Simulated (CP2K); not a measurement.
# GFN2-xTB run of CH6BFGeSi (SMILES [CH3][GeH]1[SiH2][B]1F)

What is the energy change on altering one bond length of CH6BFGeSi at GFN2-xTB? 

The calculation is run with CP2K 2026.2.

2 further runs of the same task are left out: 1 that didn't finish, 1 set aside as unsound or not needed.

## (1) Starting point

CH6BFGeSi: 11 atoms, total charge 0, spin state singlet. SMILES: `[CH3][GeH]1[SiH2][B]1F`. Geometry: a rough force-field guess.

Bond lengths: C1–Ge2 1.876 Å, Ge2–Si3 2.116 Å, Ge2–B4 2.163 Å, Si3–B4 2.074 Å, B4–F5 1.384 Å, C1–H6 1.141 Å, C1–H7 1.145 Å, C1–H8 1.099 Å, Ge2–H9 1.519 Å, Si3–H10 1.496 Å, Si3–H11 1.470 Å. Some angles: C1–Ge2–Si3 114.7°, C1–Ge2–B4 111.6°, Si3–Ge2–B4 58.0°, Ge2–Si3–B4 62.1°, Ge2–B4–Si3 59.9°, Ge2–B4–F5 150.0°, Si3–B4–F5 149.5°, C1–Ge2–H9 121.6°, Si3–Ge2–H9 122.1°, B4–Ge2–H9 108.9°.

## (2) Energy and forces at GFN2-xTB

gas.inp reads:

```
&GLOBAL
    PROJECT gas
    RUN_TYPE ENERGY_FORCE
    PRINT_LEVEL MEDIUM
&END

&FORCE_EVAL
    METHOD QS
    &DFT
        &QS
            METHOD XTB
            EPS_DEFAULT 1.0E-10
            &XTB
                GFN_TYPE TBLITE
                &TBLITE
                    METHOD GFN2
                &END
                CHECK_ATOMIC_CHARGES F
            &END
        &END
        &POISSON
            PERIODIC NONE
            POISSON_SOLVER ANALYTIC
        &END
        &SCF
            SCF_GUESS ATOMIC
            EPS_SCF 1.0E-06
            MAX_SCF 150
            ADDED_MOS 4
            &DIAGONALIZATION
                ALGORITHM STANDARD
            &END
            &MIXING
                METHOD DIRECT_P_MIXING
                ALPHA 0.4
            &END
            &SMEAR ON
                METHOD FERMI_DIRAC
                ELECTRONIC_TEMPERATURE [K] 300
            &END
        &END
        &PRINT
            &MOMENTS
                PERIODIC F
                REFERENCE COM
                MAX_MOMENT 1
            &END
            &MO ON
                ENERGIES T
                OCCUPATION_NUMBERS T
                NDIGITS 6
                &EACH
                    QS_SCF 0
                &END
                ADD_LAST NUMERIC
            &END
            &HIRSHFELD OFF
            &END
        &END
    &END
    &SUBSYS
        &CELL
            ABC 16 16.2 15.9
            PERIODIC NONE
        &END
        &COORD
            UNIT bohr
            C     -2.0968401     1.4567899    -2.1750748
            Ge     0.6196412    -0.6462863    -1.2974860
            Si     0.3335367    -2.3254970     2.3211506
            B      2.6639469     0.8023777     1.9309222
            F      4.1526732     2.6537424     3.0235618
            H     -3.2707380     2.0707619    -0.4748882
            H     -1.4046334     3.2937926    -3.0846000
            H     -3.3708935     0.5714532    -3.5564646
            H      2.5052099    -1.5607248    -3.2582658
            H      1.9413156    -4.6029949     2.7898027
            H     -1.9498194    -1.8213180     3.8200814
        &END
        &TOPOLOGY
            &CENTER_COORDINATES
            &END
        &END
    &END
    &PRINT
        &FORCES ON
        &END
    &END
&END
```

Launch:

```sh
$ OMP_NUM_THREADS=1 cp2k.psmp -i gas.inp > gas.out 2>&1
```

What it wrote:

```text
CP2K| version string:                                       CP2K version 2026.2
[...]
 GLOBAL| Method name                                                        CP2K
[...]
 GLOBAL| Run type                                                   ENERGY_FORCE
[...]
                             - Atoms:                                         11
[...]
                             - Spherical basis functions:                     36
[...]
 Number of electrons:                                                         28
[...]
  *** SCF run converged in    23 steps ***
[...]
  Fermi energy:                                                -0.29189267826670
[...]
 TB_DIPOLE| Moment [Debye]         -1.45920684      -1.20543890      -0.57339796
 TB_DIPOLE| Derivative [a.u.]       0.00000000       0.00000000       0.00000000
[...]
 ENERGY| Total FORCE_EVAL ( QS ) energy [hartree]            -14.711863005326267
 FORCES| Atomic forces [hartree/bohr]
 FORCES|   Atom     x               y               z               |f|
 FORCES|      1 -3.38384006E-02  5.15350837E-02 -1.62847662E-02   6.37659456E-02
 FORCES|      2  5.16610769E-02  3.26918619E-02 -5.54969898E-02   8.25683994E-02
 FORCES|      3  2.05527948E-02 -3.00899798E-02  9.97277214E-02   1.06176470E-01
 FORCES|      4 -6.05463748E-03  4.57922035E-03 -2.53729763E-03   8.00410978E-03
 FORCES|      5 -2.01485801E-02 -2.68640752E-02 -1.35724685E-02   3.62195489E-02
 FORCES|      6  1.62498156E-02 -1.10399573E-02 -2.04796557E-02   2.83787502E-02
 FORCES|      7 -1.10809716E-02 -2.26231362E-02  1.04420010E-02   2.72695729E-02
 FORCES|      8  1.24502051E-03  4.63044932E-03  5.50325383E-03   7.29910540E-03
 FORCES|      9 -6.96334108E-03 -3.01842637E-04 -5.30712977E-03   8.76041405E-03
 FORCES|     10 -1.16984084E-02  3.70150442E-03 -5.56263557E-05   1.22701666E-02
 FORCES|     11  7.56313934E-05 -6.21912843E-03 -1.93904224E-03   6.51484177E-03
 FORCES| Sum     2.24971951E-17  1.20563282E-16 -1.11455983E-16
 FORCES| Total atomic force                                       1.65722856E-16
[...]
```

Wall time 0.9 s (1 thread of Intel Xeon 6975P-C (Granite Rapids), shared host); peak memory 0.18 GiB.

## (3) The distorted shape at the same level

run.inp reads:

```
&GLOBAL
  PROJECT run
  RUN_TYPE ENERGY_FORCE
  PRINT_LEVEL MEDIUM
&END

&FORCE_EVAL
  METHOD QUICKSTEP
  &DFT
    CHARGE 0
    MULTIPLICITY 1
    &QS
      METHOD XTB
      EPS_DEFAULT 1.0E-10
      &XTB
        GFN_TYPE TBLITE
        &TBLITE
          METHOD GFN2
        &END
        CHECK_ATOMIC_CHARGES F
      &END
    &END
    ! no periodic images
    &POISSON
      PERIODIC NONE
      POISSON_SOLVER ANALYTIC
    &END
    ! self-consistent field
    &SCF
      SCF_GUESS ATOMIC
      EPS_SCF 1.0E-06
      MAX_SCF 150
      ADDED_MOS 4
      &DIAGONALIZATION
        ALGORITHM STANDARD
      &END
      &MIXING
        METHOD DIRECT_P_MIXING
        ALPHA 0.4
      &END
      &SMEAR ON
        METHOD FERMI_DIRAC
        ELECTRONIC_TEMPERATURE [K] 300
      &END
    &END
    ! extra output
    &PRINT
      &MOMENTS
        PERIODIC F
        REFERENCE COM
        MAX_MOMENT 1
      &END
      &MO ON
        ENERGIES T
        OCCUPATION_NUMBERS T
        NDIGITS 6
        &EACH
          QS_SCF 0
        &END
        ADD_LAST NUMERIC
      &END
      &HIRSHFELD OFF
      &END
    &END
  &END
  ! atoms, cell and kinds
  &SUBSYS
    ! vacuum box
    &CELL
      ABC [angstrom] 16 16.5 15.9
      PERIODIC NONE
    &END
    &COORD
      UNIT bohr
      C     -2.3391011     0.8138710    -1.8567561
      Ge     0.3773802    -1.2892052    -0.9791673
      Si     0.0912757    -2.9684158     2.6394693
      B      2.4216859     0.1594589     2.2492409
      F      3.9104122     2.0108236     3.3418805
      H     -3.5129990     1.4278430    -0.1565695
      H     -1.4046334     3.2937926    -3.0846000
      H     -3.6131545    -0.0714657    -3.2381459
      H      2.2629489    -2.2036436    -2.9399471
      H      1.6990546    -5.2459137     3.1081214
      H     -2.1920804    -2.4642369     4.1384001
    &END
    &TOPOLOGY
      &CENTER_COORDINATES
      &END
    &END
  &END
  &PRINT
    &FORCES ON
    &END
  &END
&END
```

Launch:

```sh
$ OMP_NUM_THREADS=1 cp2k.psmp -i run.inp -o run.out
```

What it wrote:

```text
CP2K| version string:                                       CP2K version 2026.2
[...]
 GLOBAL| Method name                                                        CP2K
[...]
 GLOBAL| Run type                                                   ENERGY_FORCE
[...]
                             - Atoms:                                         11
[...]
                             - Spherical basis functions:                     36
[...]
 Number of electrons:                                                         28
[...]
  *** SCF run converged in    25 steps ***
[...]
  Fermi energy:                                                -0.29275925395240
[...]
 TB_DIPOLE| Moment [Debye]         -1.54251161      -1.56511007      -0.33960111
 TB_DIPOLE| Derivative [a.u.]       0.00000000       0.00000000       0.00000000
[...]
 ENERGY| Total FORCE_EVAL ( QS ) energy [hartree]            -14.663192080101032
 FORCES| Atomic forces [hartree/bohr]
 FORCES|   Atom     x               y               z               |f|
 FORCES|      1 -1.93101286E-02  7.32191583E-02 -2.70102495E-02   8.03957697E-02
 FORCES|      2  4.85534133E-02  4.03970292E-02 -6.06220790E-02   8.75465041E-02
 FORCES|      3  2.09436762E-02 -2.92997803E-02  1.01007411E-01   1.07236242E-01
 FORCES|      4 -5.69581054E-03  4.16386237E-03 -2.26808198E-03   7.41108652E-03
 FORCES|      5 -2.04147212E-02 -2.71217405E-02 -1.34830532E-02   3.65259137E-02
 FORCES|      6  1.87321267E-02 -5.15770096E-03 -2.36798193E-02   3.06305124E-02
 FORCES|      7 -2.77834149E-02 -6.41478815E-02  3.09723127E-02   7.64601399E-02
 FORCES|      8  4.22031768E-03  1.13100621E-02  2.42170927E-03   1.23123216E-02
 FORCES|      9 -7.07671262E-03 -6.49460740E-04 -4.99098254E-03   8.68398339E-03
 FORCES|     10 -1.19747924E-02  3.65367037E-03 -4.22769597E-04   1.25269188E-02
 FORCES|     11 -1.93953788E-04 -6.36721845E-03 -1.92439742E-03   6.65450180E-03
 FORCES| Sum     7.65988835E-17  2.60208521E-18  1.04083409E-17
 FORCES| Total atomic force                                       7.73465795E-17
[...]
```

Wall time 0.95 s (1 thread of Intel Xeon 6975P-C (Granite Rapids), shared host); peak memory 0.19 GiB.

## (4) What came out

At GFN2-xTB:

```
                                                         quantity         value
                                        first shape: total energy  -14.71186 Eh
           first shape: dipole moment (from atomic charges alone)        1.98 D
                                         first shape: HOMO energy      -8.75 eV
                                         first shape: LUMO energy      -7.14 eV
                                       first shape: HOMO–LUMO gap       1.62 eV
                            first shape: largest force on an atom    5.460 eV/Å
                                    distorted shape: total energy  -14.66319 Eh
       distorted shape: dipole moment (from atomic charges alone)        2.22 D
                                     distorted shape: HOMO energy      -8.76 eV
                                     distorted shape: LUMO energy      -7.17 eV
                                   distorted shape: HOMO–LUMO gap       1.60 eV
                        distorted shape: largest force on an atom    5.514 eV/Å
energy change with the C1–H7 bond stretched from 1.145 to 1.546 Å      1.324 eV
```

What this shows: With the C1–H7 bond stretched from 1.145 to 1.546 Å the energy rises by 1.32 eV (31 kcal/mol). The first shape isn't relaxed at this level, so the change isn't measured from a minimum. The largest force (first shape) is 5.46 eV/Å: the shape isn't a stationary point for this species at this level. The dipole (first shape) comes from point charges on the atoms alone, without atomic dipoles, so it is partial. The dipole (distorted shape) comes from point charges on the atoms alone, without atomic dipoles, so it is partial.
